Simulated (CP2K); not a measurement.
# RbLi (SMILES [Li][Rb]): revPBE-D3(BJ)/TZV2P-MOLOPT-PBE-GTH (core potential)

What is the vertical ionisation energy of RbLi at revPBE-D3(BJ)/TZV2P-MOLOPT-PBE-GTH (core potential)? 

The calculation is run with CP2K 2026.2.

1 further run of the same task is left out (set aside as unsound or not needed).

### 1 The molecule

The species is RbLi (2 atoms), meant as a singlet with charge 0. SMILES: `[Li][Rb]`. The shape is that of a PBE0-D4/def2-TZVP optimisation.

Bond lengths: Li1–Rb2 3.553 Å.

### 2 The energy at revPBE-D3(BJ)/TZV2P-MOLOPT-PBE-GTH (core potential)

File qs.inp:

```
&GLOBAL
  PROJECT qs
  RUN_TYPE ENERGY
  PRINT_LEVEL MEDIUM
&END GLOBAL
&FORCE_EVAL
  METHOD QS
  &DFT
    BASIS_SET_FILE_NAME BASIS_MOLOPT_UZH
    POTENTIAL_FILE_NAME POTENTIAL_UZH
    CHARGE 0
    MULTIPLICITY 1
    ! Quickstep
    &QS
      METHOD GPW
      EPS_DEFAULT 1.0E-10
    &END QS
    ! plane-wave cutoff in Ry
    &MGRID
      CUTOFF 400
      REL_CUTOFF 50
      NGRIDS 4
    &END MGRID
    ! cluster boundary conditions
    &POISSON
      PERIODIC NONE
      POISSON_SOLVER MULTIPOLE
    &END POISSON
    &SCF
      SCF_GUESS ATOMIC
      EPS_SCF 1.0E-06
      MAX_SCF 80
      ADDED_MOS 5
      &DIAGONALIZATION
        ALGORITHM STANDARD
      &END DIAGONALIZATION
      &MIXING
        METHOD PULAY_MIXING
        ALPHA 0.2
        NBUFFER 4
      &END MIXING
    &END SCF
    &XC
      &XC_FUNCTIONAL
        &PBE
          PARAMETRIZATION REVPBE
        &END PBE
      &END XC_FUNCTIONAL
      &VDW_POTENTIAL
        POTENTIAL_TYPE PAIR_POTENTIAL
        &PAIR_POTENTIAL
          TYPE DFTD3(BJ)
          PARAMETER_FILE_NAME dftd3.dat
          REFERENCE_FUNCTIONAL revPBE
          R_CUTOFF 15
        &END PAIR_POTENTIAL
      &END VDW_POTENTIAL
    &END XC
    ! extra output
    &PRINT
      &MOMENTS
        PERIODIC F
        REFERENCE COM
        MAX_MOMENT 1
      &END MOMENTS
      &MO ON
        ENERGIES T
        OCCUPATION_NUMBERS T
        NDIGITS 6
        &EACH
          QS_SCF 0
        &END EACH
        ADD_LAST NUMERIC
      &END MO
      &HIRSHFELD OFF
      &END HIRSHFELD
    &END PRINT
  &END DFT
  ! atoms, cell and kinds
  &SUBSYS
    ! vacuum box
    &CELL
      ABC [angstrom] 9.4 9.4 13
      PERIODIC NONE
    &END CELL
    &COORD
      Li     0.000000     0.000000    -0.201360
      Rb     0.000000     0.000000     3.351730
    &END COORD
    &TOPOLOGY
      &CENTER_COORDINATES
      &END CENTER_COORDINATES
    &END TOPOLOGY
    &KIND Li
      BASIS_SET TZV2P-MOLOPT-PBE-GTH-q3
      POTENTIAL GTH-PBE-q3
    &END KIND
    &KIND Rb
      BASIS_SET TZV2P-MOLOPT-PBE-GTH-q9
      POTENTIAL GTH-PBE-q9
    &END KIND
  &END SUBSYS
&END FORCE_EVAL
```

On the command line:

```sh
$ OMP_NUM_THREADS=1 cp2k.psmp -i qs.inp -o qs.out
```

The log of the run:

```text
CP2K| version string:                                       CP2K version 2026.2
[...]
 GLOBAL| Method name                                                        CP2K
[...]
 GLOBAL| Run type                                                         ENERGY
[...]
 DFT| Spin restricted Kohn-Sham (RKS) calculation                            RKS
 DFT| Multiplicity                                                             1
[...]
 DFT| Charge                                                                   0
[...]
 FUNCTIONAL| PBE:
[...]
 QS| Method:                                                                 GPW
[...]
 QS| Density cutoff [a.u.]:                                                200.0
[...]
 QS| Relative density cutoff [a.u.]:                                        25.0
[...]
                             - Atoms:                                          2
[...]
                             - Spherical basis functions:                     38
[...]
 Number of electrons:                                                         12
[...]
     1 NoMix/Diag. 0.20E+00    1.5     0.51278831       -31.5032497910 -3.15E+01
[...]
    17 Pulay/Diag. 0.20E+00    1.6     0.00000037       -31.5263431052 -2.29E-07
  *** SCF run converged in    17 steps ***
[...]
  Overlap energy of the core charge distribution:               0.00000000000000
  Self energy of the core charge distribution:                -53.35009448871220
  Core Hamiltonian energy:                                     10.62813036699026
  Hartree energy:                                              16.70501660189550
  Exchange-correlation energy:                                 -5.50828067145785
  Dispersion energy:                                           -0.00111491391354
  Total energy:                                               -31.52634310519783
[...]
                     Mulliken Population Analysis
 #  Atom  Element  Kind  Atomic population                           Net charge
       1     Li       1          3.239096                             -0.239096
       2     Rb       2          8.760904                              0.239096
 # Total charge                             12.000000                  0.000000
[...]
  Dipole moment [Debye]
    X= -0.4177057E-10 Y= -0.4176542E-10 Z=  0.3811505E+01  Total=      3.8115046
 ENERGY| Total FORCE_EVAL ( QS ) energy [hartree]            -31.526343105197832
[...]
```

It took 30 s on 1 thread of Arm Neoverse V1, shared host; peak memory 1.3 GiB.

### 3 The doublet cation at the same level

File molecule.xyz:

```xyz
2

Li     0.000000     0.000000    -0.201360
Rb     0.000000     0.000000     3.351730
```

File gas.inp:

```
&GLOBAL
  PROJECT gas
  RUN_TYPE ENERGY
  PRINT_LEVEL MEDIUM
&END GLOBAL
&FORCE_EVAL
  METHOD QS
  &DFT
    BASIS_SET_FILE_NAME BASIS_MOLOPT_UZH
    POTENTIAL_FILE_NAME POTENTIAL_UZH
    CHARGE 1
    MULTIPLICITY 2
    UKS T
    &QS
      METHOD GPW
      EPS_DEFAULT 1.0E-10
    &END QS
    &MGRID
      CUTOFF 400
      REL_CUTOFF 50
      NGRIDS 4
    &END MGRID
    &POISSON
      PERIODIC NONE
      POISSON_SOLVER MULTIPOLE
    &END POISSON
    ! SCF settings
    &SCF
      SCF_GUESS ATOMIC
      EPS_SCF 1.0E-06
      MAX_SCF 30
      &OT
        MINIMIZER CG
        PRECONDITIONER FULL_SINGLE_INVERSE
      &END OT
      &OUTER_SCF
        EPS_SCF 1.0E-06
        MAX_SCF 10
      &END OUTER_SCF
    &END SCF
    ! exchange and correlation
    &XC
      &XC_FUNCTIONAL
        &PBE
          PARAMETRIZATION REVPBE
        &END PBE
      &END XC_FUNCTIONAL
      &VDW_POTENTIAL
        POTENTIAL_TYPE PAIR_POTENTIAL
        &PAIR_POTENTIAL
          TYPE DFTD3(BJ)
          PARAMETER_FILE_NAME dftd3.dat
          REFERENCE_FUNCTIONAL revPBE
          R_CUTOFF 15
        &END PAIR_POTENTIAL
      &END VDW_POTENTIAL
    &END XC
    ! extra output
    &PRINT
      &MOMENTS
        PERIODIC F
        REFERENCE COM
        MAX_MOMENT 1
      &END MOMENTS
      &MO_CUBES
        NLUMO 5
        NHOMO -1
        WRITE_CUBE F
      &END MO_CUBES
      &HIRSHFELD OFF
      &END HIRSHFELD
    &END PRINT
  &END DFT
  &SUBSYS
    &CELL
      ABC 9.4 9.4 13
      PERIODIC NONE
    &END CELL
    &TOPOLOGY
      COORD_FILE_NAME molecule.xyz
      COORD_FILE_FORMAT XYZ
      &CENTER_COORDINATES
      &END CENTER_COORDINATES
    &END TOPOLOGY
    &KIND Li
      BASIS_SET TZV2P-MOLOPT-PBE-GTH-q3
      POTENTIAL GTH-PBE-q3
    &END KIND
    &KIND Rb
      BASIS_SET TZV2P-MOLOPT-PBE-GTH-q9
      POTENTIAL GTH-PBE-q9
    &END KIND
  &END SUBSYS
&END FORCE_EVAL
```

On the command line:

```sh
$ OMP_NUM_THREADS=1 cp2k.psmp -i gas.inp > gas.out 2>&1
```

The log of the run:

```text
CP2K| version string:                                       CP2K version 2026.2
[...]
 GLOBAL| Method name                                                        CP2K
[...]
 GLOBAL| Run type                                                         ENERGY
[...]
 DFT| Spin unrestricted (spin-polarized) Kohn-Sham calculation               UKS
 DFT| Multiplicity                                                             2
[...]
 DFT| Charge                                                                   1
[...]
 FUNCTIONAL| PBE:
[...]
 QS| Method:                                                                 GPW
[...]
 QS| Density cutoff [a.u.]:                                                200.0
[...]
 QS| Relative density cutoff [a.u.]:                                        25.0
[...]
                             - Atoms:                                          2
[...]
                             - Spherical basis functions:                     38
[...]
 Number of electrons:                                                          6
[...]
     1 OT CG       0.80E-01    2.5     0.22577423       -29.8295662469 -2.98E+01
[...]
    10 OT CG       0.16E+00    2.9     0.00000079       -31.3639079569 -4.08E-11
  *** SCF run converged in    10 steps ***
[...]
  Overlap energy of the core charge distribution:               0.00000000000000
  Self energy of the core charge distribution:                -53.35009448871220
  Core Hamiltonian energy:                                     10.55290707532607
  Hartree energy:                                              16.83125095509423
  Exchange-correlation energy:                                 -5.39685658465908
  Dispersion energy:                                           -0.00111491391354
  Total energy:                                               -31.36390795686452
[...]
                     Mulliken Population Analysis
 #  Atom  Element  Kind  Atomic population (alpha,beta) Net charge  Spin moment
       1     Li       1         1.739602     1.004208     0.256190     0.735394
       2     Rb       2         4.260398     3.995792     0.743810     0.264606
 # Total charge and spin        6.000000     5.000000     1.000000     1.000000
[...]
  Dipole moment [Debye]
    X= -0.1190275E-05 Y= -0.1936855E-04 Z= -0.4470172E+01  Total=      4.4701721
[...]
 HOMO - LUMO gap [eV] :   14.322958
 ENERGY| Total FORCE_EVAL ( QS ) energy [hartree]            -31.363907956864519
[...]
```

Run time: 2.9 min. Hardware: 1 thread of Arm Neoverse V1, shared host; peak memory 1.2 GiB.

### 4 Results

Level: revPBE-D3(BJ)/TZV2P-MOLOPT-PBE-GTH (core potential).

| quantity | value |
| --- | --- |
| singlet RbLi: total energy | -31.52634 Eh |
| singlet RbLi: dipole moment | 3.81 D |
| singlet RbLi: HOMO energy | -2.49 eV |
| singlet RbLi: LUMO energy | -1.41 eV |
| singlet RbLi: HOMO–LUMO gap | 1.08 eV |
| singlet RbLi: dispersion energy | -2.93 kJ/mol |
| doublet cation: total energy | -31.36391 Eh |
| doublet cation: HOMO energy (highest over α and β) | -7.40 eV |
| doublet cation: LUMO energy (lowest over α and β) | -6.09 eV |
| doublet cation: dispersion energy | -2.93 kJ/mol |
| doublet cation: ⟨S²⟩ | 0.750 |
| vertical ionisation energy (to the doublet cation) | 4.420 eV |

In words: Removing an electron at fixed nuclei costs 4.42 eV (426 kJ/mol). The negative HOMO energy of the first species, 2.49 eV, lies 1.93 eV below that difference.
